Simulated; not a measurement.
# Mo2Rh: a trial structure relaxed, part 2 of 3

Aim: relax a trial structure of Mo2Rh and see where it ends.

DFT PBE, scalar-relativistic, plane waves, PAW.

## Step 3: A loose first relaxation

The input, input.yaml:

```yaml
crystal:
  lattice:
    - [2.60451721, -2.90459053, 0.0]
    - [2.60451721, 2.90459053, 0.0]
    - [0.0, 0.0, 3.55204564]
  atoms:
    - { symbol: Mo, position: [0.0, 0.5, 0.5] }
    - { symbol: Mo, position: [0.5, 0.0, 0.5] }
    - { symbol: Rh, position: [0.5, 0.5, 0.5] }
basis:
  ecutwfc: 420
kpoints:
  mp_grid: { grid: [4, 4, 6] }
hamiltonian:
  xc: pbe
scf:
  occupations: { method: gaussian, width: 0.1 }
  lower_state_search: "off"
output:
  forces: true
  stress: true
  eigenvalues: true
relax:
  adjacent_minimum: "off"
  f_tol: 0.04
  max_steps: 70
  cell: { stress_tol: 0.4 }
```

On the command line:

```sh
> dft run input.yaml --threads 1 --pin off --max-ram 2560MiB --backend cpu --events-out ev --progress --plain --runs-dir out
```

Standard output:

```text
Warning: RAYON_NUM_THREADS=1 ignored (pool sized by the plan → 1); use --threads N
Engine: dft, aarch64-unknown-linux-gnu
Pseudopotentials: kind: paw
Pseudopotential: Mo, paw, valence charge 14, recommended cutoff 420 eV (normal), Mo.paw
Pseudopotential: Rh, paw, valence charge 17, recommended cutoff 420 eV (normal), Rh.paw
Functional definition: PBE
  parameter kappa = 0.804
  parameter beta = 0.06672455060314922
  exchange = pbe_x(kappa = kappa, mu = beta*pi^2/3)
  correlation = pbe_c(beta = beta)
Crystal: 3 atoms, lattice volume = 53.743 Å³
Basis set: ecut = 420 eV, 1059 PW (Γ), exchange–correlation on 54×54×48 points (8 copies of the dense FFT grid, shifted against one another)
Bands: 27, of which v1, the nominal top of the filled ones, is band 23 counted from 1 (22 counted from 0)
Symmetry: 8 space group operations
Space group: Cmmm (ITA 65), of the structure as read, at distance tolerance 3.8e-5 Å
k-points: 28 of 96
Non-local potential: Mo, projectors of the file, l = 0: 3, l = 1: 2, l = 2: 2, l = 3: 1
Non-local potential: Rh, projectors of the file, l = 0: 3, l = 1: 2, l = 2: 2, l = 3: 1
PAW form: soft (Blöchl's): semilocal exchange-correlation on the pseudo side does not see the compensation charge
PAW one-centre angular grid: Mo, 590 points (default); XC on 64 Gauss nodes
PAW one-centre angular grid: Rh, 590 points (default); XC on 64 Gauss nodes
Initial density: superposition of atomic densities (neutral atoms: chi_scale 0, normalization atom), corrected by the library's trained network
Initial wavefunctions: pseudopotential atomic-orbital guess
Functional: x = pbe(κ = 0.804, μ = 0.2195149727645171), c = pbe(β = 0.06672455060314922)
SCF iter   1: F=—  HF=-16296.900816 eV  |F-HF|=—  |Δ(HF+E_count)|=         —  Δρ=3.08e-2  dr2=3.82e-1  ethr=1.77e-3  ⟨swp⟩=6.7  Hψ=3414  notcnv=0
preconditioner: auto → LDOS  [metal: Δε(μ)=0.028 eV  Ē_g=6.123 eV  σ=0.100 eV  W_gap=0.16  n_scr=18 (ndim 8)  ℏωp=23.2 eV  f_vac=0.015  D(μ)=4.39/eV (n_scr^D=48)  β→1.0]
SCF iter   2: F=—  HF=-16296.811900 eV  |F-HF|=—  |Δ(HF+E_count)|=   8.89e-2  Δρ=1.77e-2  dr2=1.13e-1  ethr=8.48e-4  ⟨swp⟩=2.0  Hψ=1611  notcnv=0  defer=11
preconditioner: auto → Kerker (q_TF=auto, 2.649 Å⁻¹)  [metal: Δε(μ)=0.035 eV  Ē_g=6.127 eV  σ=0.100 eV  W_gap=0.19  n_scr=18 (ndim 8)  ℏωp=23.2 eV  f_vac=0.005  D(μ)=7.65/eV (n_scr^D=112)  β→0.5]
SCF iter   3: F=—  HF=-16296.785345 eV  |F-HF|=—  |Δ(HF+E_count)|=   2.66e-2  Δρ=4.26e-3  dr2=8.31e-3  ethr=2.51e-4  ⟨swp⟩=2.1  Hψ=1163  notcnv=0  defer=11
SCF iter   4: F=—  HF=-16296.785306 eV  |F-HF|=—  |Δ(HF+E_count)|=   3.92e-5  Δρ=1.71e-3  dr2=1.44e-3  ethr=1.85e-5  ⟨swp⟩=1.9  Hψ=932  notcnv=0  defer=11
SCF iter   5: F=—  HF=-16296.785578 eV  |F-HF|=—  |Δ(HF+E_count)|=   2.72e-4  Δρ=5.00e-4  dr2=1.20e-4  ethr=3.21e-6  ⟨swp⟩=2.1  Hψ=933  notcnv=0  defer=11
SCF iter   6: F=—  HF=-16296.785618 eV  |F-HF|=—  |Δ(HF+E_count)|=   4.07e-5  Δρ=1.16e-4  dr2=7.31e-6  ethr=2.66e-7  ⟨swp⟩=2.0  Hψ=990  notcnv=0  defer=11
SCF iter   7: F=—  HF=-16296.785742 eV  |F-HF|=—  |Δ(HF+E_count)|=   1.23e-4  Δρ=3.96e-5  dr2=1.05e-6  ethr=1.62e-8  ⟨swp⟩=2.0  Hψ=1002  notcnv=0  defer=11
SCF iter   8: F=—  HF=-16296.785742 eV  |F-HF|=—  |Δ(HF+E_count)|=   1.46e-7  Δρ=1.53e-5  dr2=1.16e-7  ethr=2.34e-9  ⟨swp⟩=2.0  Hψ=947  notcnv=0  defer=11
SCF iter   9: F=-16296.785742 eV  HF=-16296.785742 eV  |F-HF|=2.98e-10  |Δ(HF+E_count)|=  3.20e-10  Δρ=4.17e-6  dr2=1.38e-8  ethr=2.22e-10  ⟨swp⟩=5.5  Hψ=2560  notcnv=0
SCF 1 converged in 9 iterations: F = -16296.785742 eV  dr2 = 1.38e-8
relax step   1: F+E_penalty+E_count = -16296.78574185 eV  Δ(F+E_penalty+E_count) = +0.000e0 eV  max|allowed force component| = 1.893e-29 eV/Å  Δτ_max = 0.0000 Å  P = +122.760 GPa  Ω = 53.743 Å³  (9 SCF iters, dr2 threshold 1.00e-7 eV, accepted)
Crystal: 3 atoms, lattice volume = 58.370 Å³
Basis set: ecut = 420 eV, 1113 PW (Γ), exchange–correlation on 54×54×48 points (8 copies of the dense FFT grid, shifted against one another)
Initial density: handed on by an earlier stage of this run
Initial wavefunctions: those handed on with the density
iter 1 solved again at ethr=5.08e-4 eV; its pass at ethr=3.10e-3 eV (dr2=2.29e-1 eV) is discarded
SCF iter   1: F=—  HF=-16301.578604 eV  |F-HF|=—  |Δ(HF+E_count)|=         —  Δρ=1.65e-2  dr2=2.28e-1  ethr=5.08e-4  ⟨swp⟩=1.0  Hψ=4419  notcnv=0
preconditioner: auto → Kerker (q_TF=auto, 2.613 Å⁻¹)  [metal: Δε(μ)=0.015 eV  Ē_g=5.443 eV  σ=0.100 eV  W_gap=0.08  n_scr=18 (ndim 8)  ℏωp=22.3 eV  f_vac=0.007  D(μ)=6.59/eV (n_scr^D=86)]
SCF iter   2: F=—  HF=-16301.546982 eV  |F-HF|=—  |Δ(HF+E_count)|=   3.16e-2  Δρ=8.01e-3  dr2=5.85e-2  ethr=5.06e-4  ⟨swp⟩=1.2  Hψ=764  notcnv=0
SCF iter   3: F=—  HF=-16301.533567 eV  |F-HF|=—  |Δ(HF+E_count)|=   1.34e-2  Δρ=1.52e-3  dr2=3.01e-3  ethr=1.30e-4  ⟨swp⟩=2.0  Hψ=909  notcnv=0
SCF iter   4: F=—  HF=-16301.532953 eV  |F-HF|=—  |Δ(HF+E_count)|=   6.14e-4  Δρ=6.05e-4  dr2=3.46e-4  ethr=6.69e-6  ⟨swp⟩=1.8  Hψ=920  notcnv=0
SCF iter   5: F=—  HF=-16301.532902 eV  |F-HF|=—  |Δ(HF+E_count)|=   5.09e-5  Δρ=1.96e-4  dr2=2.31e-5  ethr=7.68e-7  ⟨swp⟩=2.0  Hψ=1006  notcnv=0
SCF iter   6: F=—  HF=-16301.532992 eV  |F-HF|=—  |Δ(HF+E_count)|=   9.04e-5  Δρ=5.15e-5  dr2=1.32e-6  ethr=5.14e-8  ⟨swp⟩=2.2  Hψ=1167  notcnv=0
SCF iter   7: F=-16301.532993 eV  HF=-16301.532993 eV  |F-HF|=9.34e-9  |Δ(HF+E_count)|=   2.85e-7  Δρ=1.25e-5  dr2=9.98e-8  ethr=6.67e-10  ⟨swp⟩=6.0  Hψ=3154  notcnv=0
SCF 2 converged in 7 iterations: F = -16301.532993 eV  dr2 = 9.98e-8
relax step   2: F+E_penalty+E_count = -16301.53299258 eV  Δ(F+E_penalty+E_count) = -4.747e0 eV  max|allowed force component| = 1.304e-28 eV/Å  Δτ_max = 0.0000 Å  P = +74.895 GPa  Ω = 58.370 Å³  energy of the carried Pulay correction = -3.896e-3 eV  (7 SCF iters, dr2 threshold 3.00e-7 eV, accepted)
Crystal: 3 atoms, lattice volume = 62.293 Å³
Basis set: ecut = 420 eV, 1209 PW (Γ), exchange–correlation on 54×54×48 points (8 copies of the dense FFT grid, shifted against one another)
iter 1 solved again at ethr=2.24e-4 eV; its pass at ethr=3.10e-3 eV (dr2=1.01e-1 eV) is discarded
SCF iter   1: F=—  HF=-16304.631009 eV  |F-HF|=—  |Δ(HF+E_count)|=         —  Δρ=1.14e-2  dr2=1.00e-1  ethr=2.24e-4  ⟨swp⟩=1.0  Hψ=4382  notcnv=0
preconditioner: auto → Kerker (q_TF=auto, 2.584 Å⁻¹)  [metal: Δε(μ)=0.007 eV  Ē_g=4.797 eV  σ=0.100 eV  W_gap=0.04  n_scr=18 (ndim 8)  ℏωp=21.6 eV  f_vac=0.007  D(μ)=6.04/eV (n_scr^D=78)]
SCF iter   2: F=—  HF=-16304.617593 eV  |F-HF|=—  |Δ(HF+E_count)|=   1.34e-2  Δρ=5.57e-3  dr2=2.74e-2  ethr=2.23e-4  ⟨swp⟩=1.0  Hψ=756  notcnv=0
SCF iter   3: F=—  HF=-16304.611733 eV  |F-HF|=—  |Δ(HF+E_count)|=   5.86e-3  Δρ=1.09e-3  dr2=1.61e-3  ethr=6.08e-5  ⟨swp⟩=2.2  Hψ=978  notcnv=0
SCF iter   4: F=—  HF=-16304.611388 eV  |F-HF|=—  |Δ(HF+E_count)|=   3.44e-4  Δρ=4.03e-4  dr2=1.48e-4  ethr=3.59e-6  ⟨swp⟩=2.0  Hψ=891  notcnv=0
SCF iter   5: F=—  HF=-16304.611454 eV  |F-HF|=—  |Δ(HF+E_count)|=   6.51e-5  Δρ=1.27e-4  dr2=1.20e-5  ethr=3.30e-7  ⟨swp⟩=2.0  Hψ=1008  notcnv=0
SCF iter   6: F=—  HF=-16304.611454 eV  |F-HF|=—  |Δ(HF+E_count)|=   4.85e-7  Δρ=3.84e-5  dr2=9.90e-7  ethr=2.67e-8  ⟨swp⟩=2.4  Hψ=1164  notcnv=0
SCF iter   7: F=-16304.611454 eV  HF=-16304.611454 eV  |F-HF|=1.55e-8  |Δ(HF+E_count)|=   1.88e-7  Δρ=1.09e-5  dr2=1.09e-7  ethr=6.67e-10  ⟨swp⟩=5.2  Hψ=2860  notcnv=0
SCF 3 converged in 7 iterations: F = -16304.611454 eV  dr2 = 1.09e-7
relax step   3: F+E_penalty+E_count = -16304.61145420 eV  Δ(F+E_penalty+E_count) = -3.078e0 eV  max|allowed force component| = 1.683e-29 eV/Å  Δτ_max = 0.0000 Å  P = +42.584 GPa  Ω = 62.293 Å³  energy of the carried Pulay correction = -7.132e-3 eV  (7 SCF iters, dr2 threshold 3.00e-7 eV, accepted)
[... from here on, the SCF cycles and remarks between the steps are left out ...]
relax step   4: F+E_penalty+E_count = -16306.65175288 eV  Δ(F+E_penalty+E_count) = -2.040e0 eV  max|allowed force component| = 1.262e-29 eV/Å  Δτ_max = 0.0000 Å  P = +19.177 GPa  Ω = 64.828 Å³  energy of the carried Pulay correction = -9.428e-3 eV  (7 SCF iters, dr2 threshold 3.00e-7 eV, accepted)
relax step   5: F+E_penalty+E_count = -16307.98540726 eV  Δ(F+E_penalty+E_count) = -1.334e0 eV  max|allowed force component| = 1.788e-29 eV/Å  Δτ_max = 0.0000 Å  P = +6.569 GPa  Ω = 64.688 Å³  energy of the carried Pulay correction = -9.952e-3 eV  (7 SCF iters, dr2 threshold 3.00e-7 eV, accepted)
relax step   6: F+E_penalty+E_count = -16308.97872772 eV  Δ(F+E_penalty+E_count) = -9.933e-1 eV  max|allowed force component| = 1.683e-29 eV/Å  Δτ_max = 0.0000 Å  P = +4.602 GPa  Ω = 61.747 Å³  energy of the carried Pulay correction = -8.399e-3 eV  (7 SCF iters, dr2 threshold 3.00e-7 eV, accepted)
relax step   7: F+E_penalty+E_count = -16309.82999297 eV  Δ(F+E_penalty+E_count) = -8.513e-1 eV  max|allowed force component| = 1.262e-29 eV/Å  Δτ_max = 0.0000 Å  P = +1.875 GPa  Ω = 59.731 Å³  energy of the carried Pulay correction = -7.456e-3 eV  (7 SCF iters, dr2 threshold 3.00e-7 eV, accepted)
relax step   8: F+E_penalty+E_count = -16310.41824045 eV  Δ(F+E_penalty+E_count) = -5.882e-1 eV  max|allowed force component| = 8.625e-29 eV/Å  Δτ_max = 0.0000 Å  P = -0.447 GPa  Ω = 57.649 Å³  energy of the carried Pulay correction = -6.446e-3 eV  (7 SCF iters, dr2 threshold 3.00e-7 eV, accepted)
relax step   9: F+E_penalty+E_count = -16310.48937127 eV  Δ(F+E_penalty+E_count) = -7.113e-2 eV  max|allowed force component| = 1.304e-28 eV/Å  Δτ_max = 0.0000 Å  P = +2.599 GPa  Ω = 56.003 Å³  energy of the carried Pulay correction = -5.484e-3 eV  (7 SCF iters, dr2 threshold 3.00e-7 eV, accepted)
relax step  10: F+E_penalty+E_count = -16310.49880066 eV  Δ(F+E_penalty+E_count) = -9.429e-3 eV  max|allowed force component| = 4.207e-30 eV/Å  Δτ_max = 0.0000 Å  P = +0.325 GPa  Ω = 56.563 Å³  energy of the carried Pulay correction = -5.847e-3 eV  (5 SCF iters, dr2 threshold 3.00e-7 eV, accepted)
relax step  11: F+E_penalty+E_count = -16310.49936473 eV  Δ(F+E_penalty+E_count) = -5.641e-4 eV  max|allowed force component| = 1.346e-28 eV/Å  Δτ_max = 0.0000 Å  P = -0.214 GPa  Ω = 56.605 Å³  energy of the carried Pulay correction = -5.906e-3 eV  (4 SCF iters, dr2 threshold 3.00e-7 eV, accepted)
relax step  12: F+E_penalty+E_count = -16310.92328328 eV  Δ(F+E_penalty+E_count) = -4.239e-1 eV  max|allowed force component| = 1.325e-28 eV/Å  Δτ_max = 0.0000 Å  P = +8.186 GPa  Ω = 56.605 Å³  stress off target by 2.11e1 GPa  SCF on the basis re-selected at this cell (its energy is not comparable with the rows above)  (7 SCF iters)
relax step  13: F+E_penalty+E_count = -16311.14963738 eV  Δ(F+E_penalty+E_count) = -2.264e-1 eV  max|allowed force component| = 4.207e-29 eV/Å  Δτ_max = 0.0000 Å  P = +5.734 GPa  Ω = 56.964 Å³  energy of the carried Pulay correction = -3.013e-4 eV  (6 SCF iters, dr2 threshold 3.00e-7 eV, accepted)
relax step  14: F+E_penalty+E_count = -16311.29409904 eV  Δ(F+E_penalty+E_count) = -1.445e-1 eV  max|allowed force component| = 3.155e-29 eV/Å  Δτ_max = 0.0000 Å  P = +2.592 GPa  Ω = 57.719 Å³  energy of the carried Pulay correction = -7.715e-4 eV  (6 SCF iters, dr2 threshold 3.00e-7 eV, accepted)
relax step  15: F+E_penalty+E_count = -16311.37353794 eV  Δ(F+E_penalty+E_count) = -7.944e-2 eV  max|allowed force component| = 7.152e-29 eV/Å  Δτ_max = 0.0000 Å  P = -0.226 GPa  Ω = 58.524 Å³  energy of the carried Pulay correction = -1.314e-3 eV  (6 SCF iters, dr2 threshold 3.00e-7 eV, accepted)
relax step  16: F+E_penalty+E_count = -16311.37786004 eV  Δ(F+E_penalty+E_count) = -4.322e-3 eV  max|allowed force component| = 6.311e-30 eV/Å  Δτ_max = 0.0000 Å  P = +1.944 GPa  Ω = 57.682 Å³  energy of the carried Pulay correction = -1.131e-3 eV  (6 SCF iters, dr2 threshold 3.00e-7 eV, accepted)
relax step  17: F+E_penalty+E_count = -16311.39377441 eV  Δ(F+E_penalty+E_count) = -1.591e-2 eV  max|allowed force component| = 5.469e-29 eV/Å  Δτ_max = 0.0000 Å  P = -0.803 GPa  Ω = 58.685 Å³  energy of the carried Pulay correction = -1.526e-3 eV  (6 SCF iters, dr2 threshold 3.00e-7 eV, accepted)
relax step  18: F+E_penalty+E_count = -16311.39532512 eV  Δ(F+E_penalty+E_count) = -1.551e-3 eV  max|allowed force component| = 3.366e-29 eV/Å  Δτ_max = 0.0000 Å  P = -0.028 GPa  Ω = 58.388 Å³  energy of the carried Pulay correction = -1.380e-3 eV  (5 SCF iters, dr2 threshold 3.00e-7 eV, accepted)
relax step  19: F+E_penalty+E_count = -16311.40035773 eV  Δ(F+E_penalty+E_count) = -5.033e-3 eV  max|allowed force component| = 3.366e-29 eV/Å  Δτ_max = 0.0000 Å  P = +0.107 GPa  Ω = 58.388 Å³  stress off target by 4.46e-1 GPa  SCF on the basis re-selected at this cell (its energy is not comparable with the rows above)  (6 SCF iters)
relax step  20: F+E_penalty+E_count = -16311.40056576 eV  Δ(F+E_penalty+E_count) = -2.080e-4 eV  max|allowed force component| = 0.000e0 eV/Å  Δτ_max = 0.0000 Å  P = -0.030 GPa  Ω = 58.437 Å³  energy of the carried Pulay correction = -2.506e-5 eV  (4 SCF iters, dr2 threshold 3.00e-7 eV, accepted)
iter 1 solved again at ethr=1.32e-7 eV; its pass at ethr=3.10e-3 eV (dr2=5.94e-5 eV) is discarded
SCF iter   1: F=—  HF=-16311.400563 eV  |F-HF|=—  |Δ(HF+E_count)|=         —  Δρ=3.84e-5  dr2=4.39e-8  ethr=1.32e-7  ⟨swp⟩=4.0  Hψ=5067  notcnv=0
SCF iter   2: F=—  HF=-16311.400586 eV  |F-HF|=—  |Δ(HF+E_count)|=   2.29e-5  Δρ=6.50e-6  dr2=1.15e-8  ethr=9.77e-11  ⟨swp⟩=2.8  Hψ=1463  notcnv=0
SCF iter   3: F=-16311.400586 eV  HF=-16311.400586 eV  |F-HF|=7.01e-9  |Δ(HF+E_count)|=   1.01e-8  Δρ=1.64e-6  dr2=5.66e-10  ethr=4.27e-12  ⟨swp⟩=4.0  Hψ=3551  notcnv=0
SCF 21 converged in 3 iterations: F = -16311.400586 eV  dr2 = 5.66e-10
relax step  21: F+E_penalty+E_count = -16311.40058562 eV  Δ(F+E_penalty+E_count) = -1.986e-5 eV  max|allowed force component| = 2.104e-29 eV/Å  Δτ_max = 0.0000 Å  P = -0.030 GPa  Ω = 58.437 Å³  stress off target by 4.22e-2 GPa  SCF on the basis re-selected at this cell (its energy is not comparable with the rows above)  (3 SCF iters)
basis re-selected at this cell: Δ(F+E_penalty+E_count) = -1.986e-5 eV, ΔP = -0.001 GPa vs the last step (what re-selecting the basis moved, of the pressure what is left beyond the Pulay correction that the steps carried, after the strain that the cell walked since its last selection, with what the two solves' SCF thresholds leave and, on support functions, any second-order correction that the steps lacked; it is no measure of the basis error at this ecutwfc). This SCF's stress stands 4.22e-2 GPa from its target on what of the cell is left free (relax.cell.stress_tol is 4.00e-1 GPa) and its largest allowed force component is 2.10e-29 eV/Å (relax.f_tol is 4.00e-2 eV/Å): within both
SCF converged after 3 iterations
Free energy (F): -16311.400586 eV
Harris-Foulkes:  -16311.400586 eV  (|F-HF|=7.01e-9)
Internal energy: -16311.387928 eV  (E = F + TS)
E sigma→0 (E₀):  -16311.394257 eV
Entropy (-TS):   -0.012658 eV (-4.219 meV/atom)
Fermi energy:    15.499408 eV
--- Per-component energies (eV) ---
  E_band       = -456.538489
  E_kinetic    = 1456.252503
  E_local      = -4758.752896  (includes V_loc(G=0)·N_el)
  E_nonlocal   = 647.463251
  E_hartree    = 1746.994019
  E_xc         = -585.826993
  E_vxc        = -732.445335  (∫ρ·V_xc dr)
  E_paw        = -9992.112338  (= ΣΔE_a)
  E_vpaw       = -563.044124  (= ΣTr[D̂ρ^β])
  E_aug_tail   = 0.000983  (compensation charges beyond the density's cutoff)
  E_ewald      = -4825.406457
  E_smearing   = -0.012658  (= −TS)
  E_closure    = -0.000000  (closes the sum)
  Σ components = -16311.400586   (vs F -16311.400586, Δ=0.00e0)
--- Forces (eV/Å), atoms counted from 1 ---
  atom   1  Mo    -0.00000000     0.00000000     0.00000000
  atom   2  Mo    -0.00000000     0.00000000     0.00000000
  atom   3  Rh     0.00000000     0.00000000     0.00000000
  max |Σ_I F_I| component: 1.26e-29 eV/Å
--- Stress (GPa, compression-positive) ---
       -0.014088       0.000000       0.000000
        0.000000      -0.042192       0.000000
        0.000000       0.000000      -0.034961
  P = ⅓ Tr σ = -0.0304 GPa (-0.304 kbar)
--- Band table (eV; the first three rows and the last of 28) ---
  k-point 0: bands = ["-62.9177", "-45.6144", "-45.4246", "-31.1202", "-30.7229", "-30.3866", "-20.3238", "-19.6799", "-19.5379", "-18.9046", "-18.7656", "-18.6390", "8.9127", "10.2917", "11.0989", "11.3305", "11.7515", "12.0180", "12.4862", "14.3080", "15.1276", "15.7564", "16.9439", "17.1223", "17.2998", "18.1131", "18.4624"]
  k-point 1: bands = ["-62.8995", "-45.5558", "-45.3677", "-31.1026", "-30.7058", "-30.5528", "-20.2650", "-19.6296", "-19.4907", "-19.2136", "-19.0655", "-18.8645", "9.4130", "11.1674", "11.2890", "11.7927", "12.1316", "12.3597", "13.4160", "13.6926", "14.1043", "14.5877", "15.8853", "16.9864", "17.2130", "17.4699", "18.5425"]
  k-point 2: bands = ["-62.8632", "-45.4364", "-45.2520", "-31.0670", "-30.8769", "-30.6714", "-20.1450", "-20.0527", "-19.8677", "-19.5273", "-19.3949", "-18.7835", "10.2066", "10.2102", "11.6934", "11.9457", "12.3964", "12.4185", "12.7000", "14.2861", "15.7126", "15.7357", "16.1759", "16.8723", "16.9140", "17.6343", "18.3535"]
  k-point 27: bands = ["-62.8448", "-45.3780", "-45.1935", "-31.0348", "-31.0262", "-30.6460", "-20.4501", "-20.2478", "-20.1102", "-19.5107", "-19.3695", "-18.7444", "10.5476", "11.4049", "11.9657", "12.1449", "12.5568", "13.3820", "13.4960", "13.7589", "13.9243", "14.6419", "16.1286", "16.1654", "16.2428", "17.9643", "19.4402"]
--- Relaxed structure (18 steps of the walk, 18 accepted, 3 SCFs on fresh bases) ---
  F+E_penalty+E_count = -16311.40058562 eV   max|allowed force component| = 2.104e-29 eV/Å   (the final SCF, on the basis selected at the relaxed cell)
  cell:  # Å, volume = 58.4371 Å³
    - [2.6066105649372777, -4.398251056541226, 0.0]
    - [2.6066105649372777, 4.398251056541226, 0.0]
    - [0.0, 0.0, 2.548606605227308]
  atoms:
    - { symbol: Mo, position: [0.0, 0.5, 0.5] }
    - { symbol: Mo, position: [0.5, 0.0, 0.5] }
    - { symbol: Rh, position: [0.5, 0.5, 0.5] }
```

Wall time 53 s (1 thread of Arm Neoverse V2, shared host); peak memory 0.35 GiB.

Step by step:

```
step  E - E(step 1) (eV/cell)  largest force component (eV/Å)  pressure (GPa)  volume (Å³)
   1                   0.0000                          0.0000          122.76        53.74
   2                  -4.7473                          0.0000           74.90        58.37
   3                  -7.8257                          0.0000           42.58        62.29
   4                  -9.8660                          0.0000           19.18        64.83
   5                 -11.1997                          0.0000            6.57        64.69
   6                 -12.1930                          0.0000            4.60        61.75
   7                 -13.0443                          0.0000            1.88        59.73
   8                 -13.6325                          0.0000           -0.45        57.65
   9                 -13.7036                          0.0000            2.60        56.00
  10                 -13.7131                          0.0000            0.33        56.56
  11                 -13.7136                          0.0000           -0.21        56.61
  12                 -14.1375                          0.0000            8.19        56.61
  13                 -14.3639                          0.0000            5.73        56.96
  14                 -14.5084                          0.0000            2.59        57.72
  15                 -14.5878                          0.0000           -0.23        58.52
  16                 -14.5921                          0.0000            1.94        57.68
  17                 -14.6080                          0.0000           -0.80        58.68
  18                 -14.6096                          0.0000           -0.03        58.39
  19                 -14.6146                          0.0000            0.11        58.39
  20                 -14.6148                          0.0000           -0.03        58.44
  21                 -14.6148                          0.0000           -0.03        58.44
```

Step 1 is the start. Steps 12, 19, 21 each repeat the geometry before them on a plane-wave basis chosen anew, so the energy can jump there without any move.

Lengths and angles in the start's conventional setting:

|  | before | after | change |
| --- | --- | --- | --- |
| a (Å) | 5.209 | 5.213 | +0.1 % |
| b (Å) | 5.809 | 8.797 | +51.4 % |
| c (Å) | 3.552 | 2.549 | -28.2 % |
| volume (Å³/atom) | 17.91 | 19.48 | +8.7 % |
| shortest distance (Å) | 1.951 | 2.549 | +30.7 % |
| space group (0.01 Å) | Cmmm | Cmmm | same |

Forces and stress were held to the start's 8 operations: a distortion of lower symmetry was not tested.

(Part 2 of 3 ends here.)
